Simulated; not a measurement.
# LaTlS2 (I-III-VI2 or I-V-VI2 ordering on rocksalt lattice): Wannier runs under varied settings

Aim: run 3 Wannier inputs for LaTlS2 (I-III-VI2 or I-V-VI2 ordering on rocksalt lattice) as typed, and read from each log whether it ends well.

Computed with an electronic-structure code (plane waves, PAW; the settings change from run to run, as each input shows, unless a step's input says otherwise).

2 further runs of the same task are left out: 2 that didn't finish. Runs told in other sessions of the task aren't counted.

**1. The system as given**

Symmetry: P4/mmm, No. 123, tetragonal system. The conventional cell has a = 4.282 Å, b = 4.282 Å, c = 5.941 Å, α = 90.00°, β = 90.00°, γ = 90.00°. Tl (site symmetry 4/mmm) has 6 S at 2.97 to 3.03 Å in its first shell of neighbours. S (site symmetry 4/mmm) has 2 Tl at 2.97 Å and 4 La at 3.03 Å in its first shell of neighbours. La (site symmetry 4/mmm) is surrounded by 6 S at 2.97 to 3.03 Å. S (site symmetry 4/mmm) is surrounded by 2 La at 2.97 Å and 4 Tl at 3.03 Å.

Structure file:

```xyz
4
Lattice="4.2818 0.0000 0.0000 0.0000 4.2818 0.0000 0.0000 0.0000 5.9413" Properties=species:S:1:pos:R:3 pbc="T T T"
Tl    0.0000    0.0000    0.0000
S     0.0000    0.0000    2.9706
La    2.1409    2.1409    2.9706
S     2.1409    2.1409    0.0000
```

The cell was relaxed beforehand with r2SCAN; those runs aren't shown. No run includes spin-orbit coupling, which matters for La, Tl.

**2. Input 1**

Contents of input.yaml:

```yaml
crystal:
  lattice:
    - [4.2818426401, 0.0, 0.0]
    - [0.0, 4.2818426401, 0.0]
    - [0.0, 0.0, 5.9412961672]
  atoms:
    - { symbol: Tl, position: [0.0, 0.0, 0.0] }
    - { symbol: S, position: [0.0, 0.0, 0.5] }
    - { symbol: La, position: [0.5, 0.5, 0.5] }
    - { symbol: S, position: [0.5, 0.5, 0.0] }
kpoints:
  mp_grid: { grid: [6, 6, 4] }
  band_path:
    path:
      - [[0.0, 0.0, 0.0], [-9.845698663888e-52, 0.5, 0.0], [0.5, 0.5, 0.0], [0.0, 0.0, 0.0], [0.0, 0.0, 0.5], [-9.845698663888e-52, 0.5, 0.5], [0.5, 0.5, 0.5], [0.0, 0.0, 0.5]]
      - [[-9.845698663888e-52, 0.5, 0.0], [-9.845698663888e-52, 0.5, 0.5]]
      - [[0.5, 0.5, 0.0], [0.5, 0.5, 0.5]]
    npoints: 10
hamiltonian:
  xc: pbe
scf:
  occupations: { method: fermi_dirac, width: 0.02 }
  n_extra_bands: 11
output:
  forces: false
  stress: false
  eigenvalues: true
  wannier:
    kmesh: [4, 4, 4]
    projections: [{ species: La, l: d, shell: 5 }, { species: S, l: p, shell: 3 }]
    minimise: true
    write_hr: true
    conv_tol: 1.0e-08
    max_iter: 8
    disentanglement: { window: [-0.76, 18.24], frozen_window: [5.24, 10.24] }
  write_density: true
  write_potential: true
  elf: true
  volumetric_format: npy
```

Launch:

```
dft run input.yaml --threads 4 --pin off --max-ram 3686MiB --backend cpu --events-out ev --progress --plain --runs-dir out
```

What it wrote:

```text
Warning: RAYON_NUM_THREADS=4 ignored (pool sized by the plan → 4); use --threads N
La: projections on atomic orbitals take those of the free atom [Kr 4d10] 4f0 5s2 5p6 5d1 6s2, of charge +0.00 (hamiltonian.pseudopotentials.projection_atoms); the dataset's partial waves leave at most 1.9e-5 of an orbital's norm unspanned inside its sphere
scf.n_extra_bands = 11 over 18 filled bands (N_el = 36.0): the run solves 29 bands
Engine: dft, aarch64-unknown-linux-gnu
Pseudopotentials: kind: paw
Pseudopotential: Tl, paw, valence charge 13, recommended cutoff 420 eV (normal), Tl.paw
Pseudopotential: S, paw, valence charge 6, recommended cutoff 420 eV (normal), S.paw
Pseudopotential: La, paw, valence charge 11, recommended cutoff 420 eV (normal), La.paw
Functional definition: PBE
  parameter kappa = 0.804
  parameter beta = 0.06672455060314922
  exchange = pbe_x(kappa = kappa, mu = beta*pi^2/3)
  correlation = pbe_c(beta = beta)
Crystal: 4 atoms, lattice volume = 108.929 Å³
Basis set: ecut = 420 eV, 2123 PW (Γ)
Bands: 29, of which v1, the nominal top of the filled ones, is band 18 counted from 1 (17 counted from 0)
Symmetry: 16 space group operations
Space group: P4/mmm (ITA 123), of the structure as read, at distance tolerance 4.8e-5 Å
k-points: 30 of 144
Non-local potential: Tl, projectors of the file, l = 0: 2, l = 1: 2, l = 2: 2, l = 3: 1
Non-local potential: S, projectors of the file, l = 0: 2, l = 1: 2, l = 2: 2
Non-local potential: La, projectors of the file, l = 0: 3, l = 1: 2, l = 2: 2, l = 3: 3
PAW form: soft (Blöchl's): semilocal exchange-correlation on the pseudo side does not see the compensation charge
PAW one-centre angular grid: Tl, 590 points (default); XC on 64 Gauss nodes
PAW one-centre angular grid: S, 110 points (default); XC on 64 Gauss nodes
PAW one-centre angular grid: La, 590 points (default); XC on 64 Gauss nodes
Initial density: superposition of atomic densities (neutral atoms: chi_scale 0, normalization atom), corrected by the library's trained network
Initial wavefunctions: pseudopotential atomic-orbital guess
Functional: x = pbe(κ = 0.804, μ = 0.2195149727645171), c = pbe(β = 0.06672455060314922)
SCF iter   1: F=—  HF=-19503.686287 eV  |F-HF|=—  |Δ(HF+E_count)|=         —  Δρ=2.40e-3  dr2=1.98e-2  ethr=1.77e-3  ⟨swp⟩=5.8  Hψ=3490  notcnv=0  defer=6
preconditioner: auto → Resta (q_TF=auto, 2.269 Å⁻¹)  ε∞=4.8  [insulator: Δε(μ)=0.096 eV  Ē_g=10.705 eV  σ=0.020 eV  W_gap=0.66  n_scr=20 (ndim 8)  ℏωp=20.7 eV  f_vac=0.000  D(μ)=2.20/eV (n_scr^D=14)  ε∞_Penn≈4.8]
SCF iter   2: F=—  HF=-19503.679640 eV  |F-HF|=—  |Δ(HF+E_count)|=   6.65e-3  Δρ=9.54e-4  dr2=2.16e-3  ethr=5.51e-5  ⟨swp⟩=2.9  Hψ=1815  notcnv=0  defer=91
preconditioner: auto → Kerker (q_TF=auto, 2.269 Å⁻¹)  [metal: Δε(μ)=0.031 eV  Ē_g=10.608 eV  σ=0.020 eV  W_gap=0.35  n_scr=20 (ndim 8)  ℏωp=20.7 eV  f_vac=0.000  D(μ)=3.50/eV (n_scr^D=28)]
SCF iter   3: F=—  HF=-19503.679316 eV  |F-HF|=—  |Δ(HF+E_count)|=   3.24e-4  Δρ=4.10e-4  dr2=3.64e-4  ethr=6.01e-6  ⟨swp⟩=2.1  Hψ=953  notcnv=0  defer=91
SCF iter   4: F=—  HF=-19503.679298 eV  |F-HF|=—  |Δ(HF+E_count)|=   1.83e-5  Δρ=1.14e-4  dr2=1.72e-5  ethr=1.01e-6  ⟨swp⟩=2.0  Hψ=1046  notcnv=0  defer=91
SCF iter   5: F=—  HF=-19503.679308 eV  |F-HF|=—  |Δ(HF+E_count)|=   1.03e-5  Δρ=2.78e-5  dr2=7.53e-7  ethr=4.78e-8  ⟨swp⟩=2.2  Hψ=1247  notcnv=0  defer=91
SCF iter   6: F=-19503.679309 eV  HF=-19503.679309 eV  |F-HF|=5.38e-8  |Δ(HF+E_count)|=   7.78e-7  Δρ=6.57e-6  dr2=5.26e-8  ethr=2.78e-10  ⟨swp⟩=6.7  Hψ=2928  notcnv=0
SCF 1 converged in 6 iterations: F = -19503.679309 eV  dr2 = 5.26e-8
NSCF: frozen V_eff on 93 k-points
NSCF: frozen V_eff on 22 k-points
WARN: eigensolver did not converge in 4 slots of this pass, the one above among them; of largest residual over every band (k=6): 1 band(s) unlocked (lowest unlocked band 28, counted from 0; max residual 9.94e-4 eV among the unlocked bands, 9.94e-4 eV over every band); of lowest unlocked band (k=4): band 28
the Wannier pass solved 22 of the 64 points of its mesh, and has the states at the others by symmetry: states obtained by the crystal's operations at points that were solved too leave a residual of 2.30e-13 eV (read by the count's bands and the next), within 6.67e-6 eV
NSCF: frozen V_eff on 22 k-points
the Wannier pass solved 22 of the 64 points of its mesh, and has the states at the others by symmetry: states obtained by the crystal's operations at points that were solved too leave a residual of 5.16e-13 eV (read by the count's bands and the next), within 6.67e-6 eV
NSCF: frozen V_eff on 22 k-points
the Wannier pass solved 22 of the 64 points of its mesh, and has the states at the others by symmetry: states obtained by the crystal's operations at points that were solved too leave a residual of 4.72e-13 eV (read by the count's bands and the next), within 6.67e-6 eV
SCF converged after 6 iterations
Free energy (F): -19503.679309 eV
Harris-Foulkes:  -19503.679309 eV  (|F-HF|=5.38e-8)
Internal energy: -19503.674861 eV  (E = F + TS)
E sigma→0 (E₀):  -19503.677085 eV
Entropy (-TS):   -0.004448 eV (-1.112 meV/atom)
Fermi energy:    8.655391 eV
--- Per-component energies (eV) ---
  E_band       = -55.555429
  E_kinetic    = 736.136718
  E_local      = -1566.971570  (includes V_loc(G=0)·N_el)
  E_nonlocal   = 471.287925
  E_hartree    = 557.036392
  E_xc         = -564.774303
  E_vxc        = -464.895153  (∫ρ·V_xc dr)
  E_paw        = -16780.657157  (= ΣΔE_a)
  E_vpaw       = -345.185684  (= ΣTr[D̂ρ^β])
  E_aug_tail   = 0.000037  (compensation charges beyond the density's cutoff)
  E_ewald      = -2355.732902
  E_smearing   = -0.004448  (= −TS)
  E_closure    = -0.000000  (closes the sum)
  Σ components = -19503.679309   (vs F -19503.679309, Δ=0.00e0)
--- Band table (eV; the first three rows and the last of 30) ---
  k-point 0: bands = ["-24.7279", "-8.4009", "-8.3557", "-8.3557", "-4.4741", "-3.8053", "-1.8389", "-1.8083", "-1.8083", "-1.7741", "-1.5183", "4.5531", "4.6436", "5.7906", "5.7906", "6.5434", "6.5434", "6.7241", "8.1618", "9.9035", "10.0368", "10.1607", "10.1607", "10.3410", "10.4139", "10.4139", "10.5249", "10.6726", "10.6726"]
  k-point 1: bands = ["-24.7277", "-8.4539", "-8.3554", "-8.3554", "-4.3836", "-3.6469", "-1.8386", "-1.8089", "-1.8089", "-1.7740", "-1.6522", "3.5685", "5.3765", "5.8573", "5.8573", "6.3851", "6.3851", "6.8628", "8.1770", "9.8935", "10.0362", "10.0733", "10.0733", "10.1820", "10.3877", "10.3877", "10.5259", "11.0326", "11.1890"]
  k-point 2: bands = ["-24.7274", "-8.5045", "-8.3551", "-8.3551", "-4.2894", "-3.4795", "-1.8384", "-1.8096", "-1.8096", "-1.7942", "-1.7739", "3.2676", "4.8730", "5.9802", "5.9802", "6.1809", "6.1809", "8.0058", "8.1925", "9.8831", "10.0356", "10.0361", "10.0361", "10.1361", "10.3843", "10.3843", "10.5270", "10.8721", "11.6795"]
  k-point 29: bands = ["-24.6988", "-8.5799", "-8.5799", "-8.4423", "-4.2084", "-3.3628", "-1.9104", "-1.8387", "-1.8387", "-1.6945", "-1.1809", "3.1032", "4.8194", "4.8194", "5.3191", "5.6748", "5.6748", "8.0361", "9.9280", "9.9280", "9.9975", "9.9975", "10.0789", "10.0992", "10.1866", "10.5715", "10.5715", "11.9823", "12.2666"]
WARN: one of the run's output files is refused, and neither it nor the files that depend on it are written in full: <dir> frozen window holds 12 > num_wann = 11 bands at ik = 1 (ik counts from 0, the k-points of the .win, .mmn and .eig files from 1)
Error: frozen window holds 12 > num_wann = 11 bands at ik = 1 (ik counts from 0, the k-points of the .win, .mmn and .eig files from 1)
```

Run time: 16 s. Hardware: 4 threads of Arm Neoverse N1, shared host; peak memory 0.49 GiB.

**Diagnosis.** It ended in an error. The frozen window holds more states than there are functions. To mend it, project on all shells that make up the frozen bands, or narrow the frozen window.

**3. Input 2**

input.yaml: that of step 2 with these lines changed.

```diff
@@ -33,7 +33,3 @@
     conv_tol: 1.0e-08
-    max_iter: 8
-    disentanglement: { window: [-0.76, 18.24], frozen_window: [5.24, 10.24] }
-  write_density: true
-  write_potential: true
-  elf: true
-  volumetric_format: npy
+    max_iter: 1000
+    disentanglement: { window: [-10.78, 19.63], frozen_window: [3.14, 8.85] }
```

Launch:

```
dft run input.yaml --threads 4 --pin off --max-ram 3686MiB --backend cpu --events-out ev --progress --plain --runs-dir out
```

What it wrote:

```text
Warning: RAYON_NUM_THREADS=4 ignored (pool sized by the plan → 4); use --threads N
La: projections on atomic orbitals take those of the free atom [Kr 4d10] 4f0 5s2 5p6 5d1 6s2, of charge +0.00 (hamiltonian.pseudopotentials.projection_atoms); the dataset's partial waves leave at most 1.9e-5 of an orbital's norm unspanned inside its sphere
scf.n_extra_bands = 11 over 18 filled bands (N_el = 36.0): the run solves 29 bands
[... 10 set-up lines as earlier in the session ...]
Crystal: 4 atoms, lattice volume = 108.929 Å³
Basis set: ecut = 420 eV, 2123 PW (Γ)
Bands: 29, of which v1, the nominal top of the filled ones, is band 18 counted from 1 (17 counted from 0)
[... 2 set-up lines as earlier in the session ...]
k-points: 30 of 144
[... 10 set-up lines as earlier in the session ...]
SCF iter   1: F=—  HF=-19503.686287 eV  |F-HF|=—  |Δ(HF+E_count)|=         —  Δρ=2.40e-3  dr2=1.98e-2  ethr=1.77e-3  ⟨swp⟩=5.8  Hψ=3490  notcnv=0  defer=6
preconditioner: auto → Resta (q_TF=auto, 2.269 Å⁻¹)  ε∞=4.8  [insulator: Δε(μ)=0.096 eV  Ē_g=10.705 eV  σ=0.020 eV  W_gap=0.66  n_scr=20 (ndim 8)  ℏωp=20.7 eV  f_vac=0.000  D(μ)=2.20/eV (n_scr^D=14)  ε∞_Penn≈4.8]
SCF iter   2: F=—  HF=-19503.679640 eV  |F-HF|=—  |Δ(HF+E_count)|=   6.65e-3  Δρ=9.54e-4  dr2=2.16e-3  ethr=5.51e-5  ⟨swp⟩=2.9  Hψ=1815  notcnv=0  defer=91
preconditioner: auto → Kerker (q_TF=auto, 2.269 Å⁻¹)  [metal: Δε(μ)=0.031 eV  Ē_g=10.608 eV  σ=0.020 eV  W_gap=0.35  n_scr=20 (ndim 8)  ℏωp=20.7 eV  f_vac=0.000  D(μ)=3.50/eV (n_scr^D=28)]
SCF iter   3: F=—  HF=-19503.679316 eV  |F-HF|=—  |Δ(HF+E_count)|=   3.24e-4  Δρ=4.10e-4  dr2=3.64e-4  ethr=6.01e-6  ⟨swp⟩=2.1  Hψ=953  notcnv=0  defer=91
SCF iter   4: F=—  HF=-19503.679298 eV  |F-HF|=—  |Δ(HF+E_count)|=   1.83e-5  Δρ=1.14e-4  dr2=1.72e-5  ethr=1.01e-6  ⟨swp⟩=2.0  Hψ=1046  notcnv=0  defer=91
SCF iter   5: F=—  HF=-19503.679308 eV  |F-HF|=—  |Δ(HF+E_count)|=   1.03e-5  Δρ=2.78e-5  dr2=7.53e-7  ethr=4.78e-8  ⟨swp⟩=2.2  Hψ=1247  notcnv=0  defer=91
SCF iter   6: F=-19503.679309 eV  HF=-19503.679309 eV  |F-HF|=5.38e-8  |Δ(HF+E_count)|=   7.78e-7  Δρ=6.57e-6  dr2=5.26e-8  ethr=2.78e-10  ⟨swp⟩=6.7  Hψ=2928  notcnv=0
SCF 1 converged in 6 iterations: F = -19503.679309 eV  dr2 = 5.26e-8
NSCF: frozen V_eff on 93 k-points
NSCF: frozen V_eff on 22 k-points
WARN: eigensolver did not converge in 4 slots of this pass, the one above among them; of largest residual over every band (k=6): 1 band(s) unlocked (lowest unlocked band 28, counted from 0; max residual 9.94e-4 eV among the unlocked bands, 9.94e-4 eV over every band); of lowest unlocked band (k=4): band 28
the Wannier pass solved 22 of the 64 points of its mesh, and has the states at the others by symmetry: states obtained by the crystal's operations at points that were solved too leave a residual of 2.30e-13 eV (read by the count's bands and the next), within 6.67e-6 eV
NSCF: frozen V_eff on 22 k-points
the Wannier pass solved 22 of the 64 points of its mesh, and has the states at the others by symmetry: states obtained by the crystal's operations at points that were solved too leave a residual of 5.16e-13 eV (read by the count's bands and the next), within 6.67e-6 eV
NSCF: frozen V_eff on 22 k-points
the Wannier pass solved 22 of the 64 points of its mesh, and has the states at the others by symmetry: states obtained by the crystal's operations at points that were solved too leave a residual of 4.72e-13 eV (read by the count's bands and the next), within 6.67e-6 eV
SCF converged after 6 iterations
Free energy (F): -19503.679309 eV
Harris-Foulkes:  -19503.679309 eV  (|F-HF|=5.38e-8)
Internal energy: -19503.674861 eV  (E = F + TS)
E sigma→0 (E₀):  -19503.677085 eV
Entropy (-TS):   -0.004448 eV (-1.112 meV/atom)
Fermi energy:    8.655391 eV
--- Per-component energies (eV) ---
  E_band       = -55.555429
  E_kinetic    = 736.136718
  E_local      = -1566.971570  (includes V_loc(G=0)·N_el)
  E_nonlocal   = 471.287925
  E_hartree    = 557.036392
  E_xc         = -564.774303
  E_vxc        = -464.895153  (∫ρ·V_xc dr)
  E_paw        = -16780.657157  (= ΣΔE_a)
  E_vpaw       = -345.185684  (= ΣTr[D̂ρ^β])
  E_aug_tail   = 0.000037  (compensation charges beyond the density's cutoff)
  E_ewald      = -2355.732902
  E_smearing   = -0.004448  (= −TS)
  E_closure    = -0.000000  (closes the sum)
  Σ components = -19503.679309   (vs F -19503.679309, Δ=0.00e0)
--- Band table (eV; the first three rows and the last of 30) ---
  k-point 0: bands = ["-24.7279", "-8.4009", "-8.3557", "-8.3557", "-4.4741", "-3.8053", "-1.8389", "-1.8083", "-1.8083", "-1.7741", "-1.5183", "4.5531", "4.6436", "5.7906", "5.7906", "6.5434", "6.5434", "6.7241", "8.1618", "9.9035", "10.0368", "10.1607", "10.1607", "10.3410", "10.4139", "10.4139", "10.5249", "10.6726", "10.6726"]
  k-point 1: bands = ["-24.7277", "-8.4539", "-8.3554", "-8.3554", "-4.3836", "-3.6469", "-1.8386", "-1.8089", "-1.8089", "-1.7740", "-1.6522", "3.5685", "5.3765", "5.8573", "5.8573", "6.3851", "6.3851", "6.8628", "8.1770", "9.8935", "10.0362", "10.0733", "10.0733", "10.1820", "10.3877", "10.3877", "10.5259", "11.0326", "11.1890"]
  k-point 2: bands = ["-24.7274", "-8.5045", "-8.3551", "-8.3551", "-4.2894", "-3.4795", "-1.8384", "-1.8096", "-1.8096", "-1.7942", "-1.7739", "3.2676", "4.8730", "5.9802", "5.9802", "6.1809", "6.1809", "8.0058", "8.1925", "9.8831", "10.0356", "10.0361", "10.0361", "10.1361", "10.3843", "10.3843", "10.5270", "10.8721", "11.6795"]
  k-point 29: bands = ["-24.6988", "-8.5799", "-8.5799", "-8.4423", "-4.2084", "-3.3628", "-1.9104", "-1.8387", "-1.8387", "-1.6945", "-1.1809", "3.1032", "4.8194", "4.8194", "5.3191", "5.6748", "5.6748", "8.0361", "9.9280", "9.9280", "9.9975", "9.9975", "10.0789", "10.0992", "10.1866", "10.5715", "10.5715", "11.9823", "12.2666"]
Error: a combination of the trial orbitals is all but absent from the optimal subspace at ik = 2: its weight there is 2.4e-15 of the largest combination's or less, which the computation cannot tell from zero, so that the projections give no starting gauge (the trial orbitals are those of output.wannier.projections, and ik = 2 is k-point 3 of the .win and .amn files); move output.wannier.disentanglement.frozen_window, whose bands are always kept in the subspace
```

Wall time 34 s (4 threads of Arm Neoverse N1, shared host); peak memory 0.47 GiB.

What is wrong: The run stopped with an error. Some combination of the trial orbitals has almost no weight, at one k point, in the states chosen from the window. To mend it, choose trial orbitals that match the bands, or move the windows as the message advises.

**4. Input 3**

input.yaml: that of step 3 with these lines changed.

```diff
@@ -22,3 +22,3 @@
   occupations: { method: fermi_dirac, width: 0.02 }
-  n_extra_bands: 11
+  n_extra_bands: 6
 output:
@@ -29,3 +29,3 @@
     kmesh: [4, 4, 4]
-    projections: [{ species: La, l: d, shell: 5 }, { species: S, l: p, shell: 3 }]
+    projections: [{ species: S, l: p, shell: 3 }, { species: S, l: d, shell: 3 }]
     minimise: true
@@ -34,2 +34 @@
     max_iter: 1000
-    disentanglement: { window: [-10.78, 19.63], frozen_window: [3.14, 8.85] }
```

Launch:

```
dft run input.yaml --threads 4 --pin off --max-ram 3686MiB --backend cpu --events-out ev --progress --plain --runs-dir out
```

What it wrote:

```text
Error: inconsistent input (output.wannier.projections): the file of S doesn't list 3d, and it can't be added: PBE doesn't bind the shell 3d of the free atom, whose level lies at +0.71 eV. Type an atom or ion with it (hamiltonian.pseudopotentials.projection_atoms), take another file or name another shell
```

It took 0.14 s on 4 threads of Arm Neoverse N1, shared host; peak memory 0.087 GiB.

Diagnosis: The program refused the input. The shell asked for is neither in the PAW file nor bound in the atom. Fix: project on a shell that the file lists.

**5. Summary**

```tsv
input	settings	ended	fault	time
1	PBE, 11 functions, 4×4×4, window -0.76 to 18.24 eV, frozen 5.24 to 10.24 eV	stopped by an error	the frozen window holds more states than there are functions	16 s
2	PBE, 11 functions, 4×4×4, window -10.78 to 19.63 eV, frozen 3.14 to 8.85 eV	stopped by an error	some combination of the trial orbitals has almost no weight, at one k point, in the states chosen from the window	34 s
3	PBE, 16 functions, 4×4×4	refused	the shell asked for is neither in the PAW file nor bound in the atom	0.14 s
```

2 stopped by an error, 1 refused. No run passed without a fault or warning, so no result is quoted.
